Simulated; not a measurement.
Runs of the program on WAu. Symmetry: F-43m, No. 216, cubic system. Conventional cell: a = 5.496 Å, b = 5.496 Å, c = 5.496 Å, α = 90.00°, β = 90.00°, γ = 90.00°. W (site symmetry -43m) is surrounded by 4 Au at 2.38 Å. Au (site symmetry -43m) is surrounded by 4 W at 2.38 Å. The cell was built by a generator and needn't be a form met in nature.

```csv
task,level,spin,cell,points for each segment of the path,gap on the mesh (eV),pressure (GPa)
band structure,HSEsol,off,as given,4,none,24.2
single point,HSE06,"SOC, no magnetisation",as given,-,none,27.5
single point,B3LYP,off,as given,-,none,35.7
single point,PBEsol0,off,as given,-,none,(a)
relaxation of cell and atoms,B3LYP,off,relaxed,-,none,0.0
```

Alike in all rows: potentials or basis built-in PAW; k mesh 4 × 4 × 4; cutoff (eV) 420; smearing fermi-dirac 0.05 eV; the mesh is coarse, so values aren't converged.

Problem. Estimate the missing entries.

Solution. (a) 23.5.

Caveats: all runs use coarse meshes; the PAW data sets come from PBE, with cores solved anew for the run's functional, which leaves a small shift of forces and pressure; the thresholds are loose for stress (some runs); so large a pressure means that the cell lies far from this level's equilibrium, or that cutoff or potentials fall short (some runs); spin-orbit coupling is left out, which moves the levels of the heavy elements (some runs); the pressure on the cell as given is tens of GPa (some runs); the plane-wave basis is chosen anew once the cell has moved, so the energies of steps on either side of that aren't comparable (some runs).

A k mesh can miss the band edges, and rows without SOC leave out spin-orbit coupling on Au, W.

A gap of «none» marks a metal or a gap under the smearing width.

Wall-clock times with 2 atoms in the input: B3LYP single point, 12 s; PBEsol0 single point, 21 s; HSEsol band structure, 27 s; HSE06 single point with spin-orbit coupling, 31 s; B3LYP cell relaxation, 54 s. They ran on one NVIDIA H100 GPU, with 2 threads of AMD EPYC 7R13 (Zen 3). The times give a sense of scale, and aren't a controlled comparison. The hosts were shared, and the program was a development build.
